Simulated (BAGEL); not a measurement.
# SiH2SF2 (SMILES F[SiH](F)S) at PBE0/def2-SVPD (density fitting with qzvpp-jkfit)

Aim: the energy change on altering one bond length of SiH2SF2 at PBE0/def2-SVPD (density fitting with qzvpp-jkfit), from 2 runs. 

The calculation is run with BAGEL 1.2.2.

6 further runs of the same task are left out: 2 that didn't finish, 4 set aside as unsound or not needed.

### 1 The structure to begin with

SiH2SF2: 6 atoms, total charge 0, spin state singlet. SMILES: `F[SiH](F)S`. Geometry: relaxed at PBE0-D4/def2-TZVP. This is one conformer, not always the lowest.

Bond lengths: F1–Si2 1.585 Å, Si2–F3 1.585 Å, Si2–S4 2.104 Å, Si2–H5 1.470 Å, S4–H6 1.346 Å. Angles: F1–Si2–F3 105.3°, F1–Si2–S4 111.3°, F3–Si2–S4 111.3°, F1–Si2–H5 109.7°, F3–Si2–H5 109.7°, S4–Si2–H5 109.4°, Si2–S4–H6 93.3°.

### 2 The energy at PBE0/def2-SVPD (density fitting with qzvpp-jkfit)

job.json reads:

```json
{ "bagel": [

{
  "title": "molecule",
  "basis": "def2-svpd.json",
  "df_basis": "qzvpp-jkfit",
  "angstrom": true,
  "geometry": [
    { "atom": "F", "xyz": [   -0.390100,   -1.503700,    0.703600 ] },
    { "atom": "Si", "xyz": [    0.413300,   -0.308900,    0.041100 ] },
    { "atom": "F", "xyz": [    0.491500,   -0.663200,   -1.501700 ] },
    { "atom": "S", "xyz": [   -0.555100,    1.532600,    0.355800 ] },
    { "atom": "H", "xyz": [    1.769100,   -0.249400,    0.605800 ] },
    { "atom": "H", "xyz": [   -1.686500,    1.128700,   -0.250700 ] }
  ]
},
{
  "title": "ks",
  "xc_func": "pbe0"
},
{
  "title": "print",
  "file": "orbitals.molden",
  "orbitals": true
}

]}
```

The basis set def2-SVPD is read from a file made from the Basis Set Exchange's data (not shown).

On the command line:

```console
BAGEL_NUM_THREADS=1 BAGEL job.json > job.out
```

The log of the run:

```text
* using 1 threads per process

  ===============================================================
  ===============================================================

  *** Geometry ***

  { "atom" : "F", "xyz" : [     -0.737182,     -2.841581,      1.329611 ] },
  { "atom" : "Si", "xyz" : [      0.781024,     -0.583736,      0.077668 ] },
  { "atom" : "F", "xyz" : [      0.928800,     -1.253266,     -2.837802 ] },
  { "atom" : "S", "xyz" : [     -1.048987,      2.896194,      0.672365 ] },
  { "atom" : "H", "xyz" : [      3.343114,     -0.471298,      1.144796 ] },
  { "atom" : "H", "xyz" : [     -3.187023,      2.132934,     -0.473754 ] },

  Number of auxiliary basis functions:      446

  Since a DF basis is specified, we compute 2- and 3-index integrals:
    o Being stored without compression. Storage requirement is 0.046 GB

  Number of basis functions:      113
  Number of electrons      :       50

    * METHOD: MOLECULE                             0.16

  *** Kohn-Sham DFT ***

    * Removing 10260 points whose weight is below 1.00e-10
    * Grid points: 79176

  === Nuclear Repulsion ===
   231.4215126219

       - DIIS with orbital gradients will be used.

  === KS iteration (pbe0 / def2-svpd.json) ===
      0       -861.38588299          0.10159612           0.35
      1       -813.18292462          0.11325637           0.34
      2       -845.91440939          0.14216279           0.34
      3       -870.66442927          0.10333923           0.33
      4       -878.03483234          0.09594687           0.34
      5       -878.72376483          0.09526356           0.34
      6       -879.12291550          0.09504721           0.34
      7       -793.73196686          0.15559788           0.33
      8       -882.67193449          0.07141418           0.34
      9       -887.43072187          0.02561816           0.35
     10       -887.56532211          0.02582501           0.34
     11       -887.91361243          0.00296324           0.34
     12       -887.91744351          0.00152547           0.34
     13       -887.91894063          0.00012936           0.34
     14       -887.91895299          0.00002776           0.34
     15       -887.91895339          0.00000610           0.33
     16       -887.91895342          0.00000261           0.34
     17       -887.91895342          0.00000070           0.34
     18       -887.91895342          0.00000024           0.34
     19       -887.91895342          0.00000013           0.34
     20       -887.91895342          0.00000002           0.33
     21       -887.91895342          0.00000001           0.33
    * SCF iteration converged.

    * Permanent dipole moment:
           (   -0.011739,    -0.299981,    -0.118955) a.u.

    * METHOD: KS                                   7.82

    * METHOD: PRINT                                0.01

  ===============================================================
```

It took 8.4 s on 1 thread of Intel Xeon 6975P-C (Granite Rapids), shared host; peak memory 0.43 GiB.

### 3 The distorted shape

input.json reads:

```json
{ "bagel": [

{
  "title": "molecule",
  "basis": "def2-svpd.json",
  "df_basis": "qzvpp-jkfit",
  "angstrom": "true",
  "geometry": [
    { "atom": "F", "xyz": [      -0.099558,      -2.056192,       0.609183 ] },
    { "atom": "Si", "xyz": [       0.703842,      -0.861392,      -0.053317 ] },
    { "atom": "F", "xyz": [       0.782042,      -1.215692,      -1.596117 ] },
    { "atom": "S", "xyz": [      -0.555100,       1.532600,       0.355800 ] },
    { "atom": "H", "xyz": [       2.059642,      -0.801892,       0.511383 ] },
    { "atom": "H", "xyz": [      -1.686500,       1.128700,      -0.250700 ] }
  ]
},

{
  "title": "ks",
  "xc_func": "pbe0"
},

{
  "title": "print",
  "file": "orbitals.molden",
  "orbitals": "true"
}

]}
```

The basis set def2-SVPD is read from a file made from the Basis Set Exchange's data (not shown).

On the command line:

```console
BAGEL_NUM_THREADS=1 BAGEL input.json > input.out
```

The log of the run:

```text
* using 1 threads per process

  ===============================================================
  ===============================================================

  *** Geometry ***

  { "atom" : "F", "xyz" : [     -0.188137,     -3.885640,      1.151189 ] },
  { "atom" : "Si", "xyz" : [      1.330069,     -1.627795,     -0.100755 ] },
  { "atom" : "F", "xyz" : [      1.477845,     -2.297325,     -3.016224 ] },
  { "atom" : "S", "xyz" : [     -1.048987,      2.896194,      0.672365 ] },
  { "atom" : "H", "xyz" : [      3.892159,     -1.515356,      0.966374 ] },
  { "atom" : "H", "xyz" : [     -3.187023,      2.132934,     -0.473754 ] },

  Number of auxiliary basis functions:      446

  Since a DF basis is specified, we compute 2- and 3-index integrals:
    o Being stored without compression. Storage requirement is 0.046 GB

  Number of basis functions:      113
  Number of electrons      :       50

    * METHOD: MOLECULE                             0.16

  *** Kohn-Sham DFT ***

    * Removing 9394 points whose weight is below 1.00e-10
    * Grid points: 80042

  === Nuclear Repulsion ===
   209.1688797299

       - DIIS with orbital gradients will be used.

  === KS iteration (pbe0 / def2-svpd.json) ===
      0       -861.58122151          0.09882166           0.36
      1       -810.35468215          0.10272412           0.34
      2       -731.44638649          0.19487270           0.34
      3       -857.92484385          0.11119741           0.34
      4       -867.01552468          0.10013782           0.34
      5       -871.16875377          0.12143678           0.34
      6       -869.78086202          0.12648906           0.34
      7       -772.06633461          0.11121720           0.34
      8       -871.01071812          0.08470412           0.35
      9       -879.02955712          0.07556670           0.35
     10       -879.32535733          0.07224025           0.34
     11       -878.98057134          0.07442788           0.34
     12       -878.59421384          0.07689662           0.34
     13       -774.85613115          0.12587711           0.35
     14       -883.26387680          0.06275641           0.34
     15       -882.63987679          0.07429862           0.34
     16       -881.01553261          0.06516132           0.34
     17       -884.98413164          0.04819516           0.34
     18       -887.56314605          0.01937759           0.34
     19       -887.69962475          0.01639325           0.35
     20       -887.85999680          0.00255357           0.35
     21       -887.86280756          0.00125430           0.35
     22       -887.86409030          0.00013999           0.34
     23       -887.86410319          0.00003504           0.35
     24       -887.86410403          0.00001105           0.35
     25       -887.86410411          0.00000220           0.34
     26       -887.86410412          0.00000118           0.34
     27       -887.86410412          0.00000049           0.35
     28       -887.86410412          0.00000018           0.35
     29       -887.86410412          0.00000007           0.34
     30       -887.86410412          0.00000002           0.34
     31       -887.86410412          0.00000001           0.34
    * SCF iteration converged.

    * Permanent dipole moment:
           (   -0.408280,     0.291134,    -0.052196) a.u.

    * METHOD: KS                                  11.40

    * METHOD: PRINT                                0.01

  ===============================================================
```

It took 12 s on 1 thread of Intel Xeon 6975P-C (Granite Rapids), shared host; peak memory 0.43 GiB.

### 4 What came out

At PBE0/def2-SVPD (density fitting with qzvpp-jkfit):

| quantity | value |
| --- | --- |
| first shape: total energy | -887.91895 Eh |
| first shape: dipole moment | 0.82 D |
| first shape: HOMO energy | -8.36 eV |
| first shape: LUMO energy | -0.23 eV |
| first shape: HOMO–LUMO gap | 8.13 eV |
| distorted shape: total energy | -887.86410 Eh |
| distorted shape: dipole moment | 1.28 D |
| distorted shape: HOMO energy | -7.40 eV |
| distorted shape: LUMO energy | -2.40 eV |
| distorted shape: HOMO–LUMO gap | 5.00 eV |
| energy change with the Si2–S4 bond stretched from 2.104 to 2.736 Å | 1.493 eV |

**Reading.** With the Si2–S4 bond stretched from 2.104 to 2.736 Å the energy rises by 1.49 eV (144 kJ/mol). The first shape isn't relaxed at this level, so the change isn't measured from a minimum.
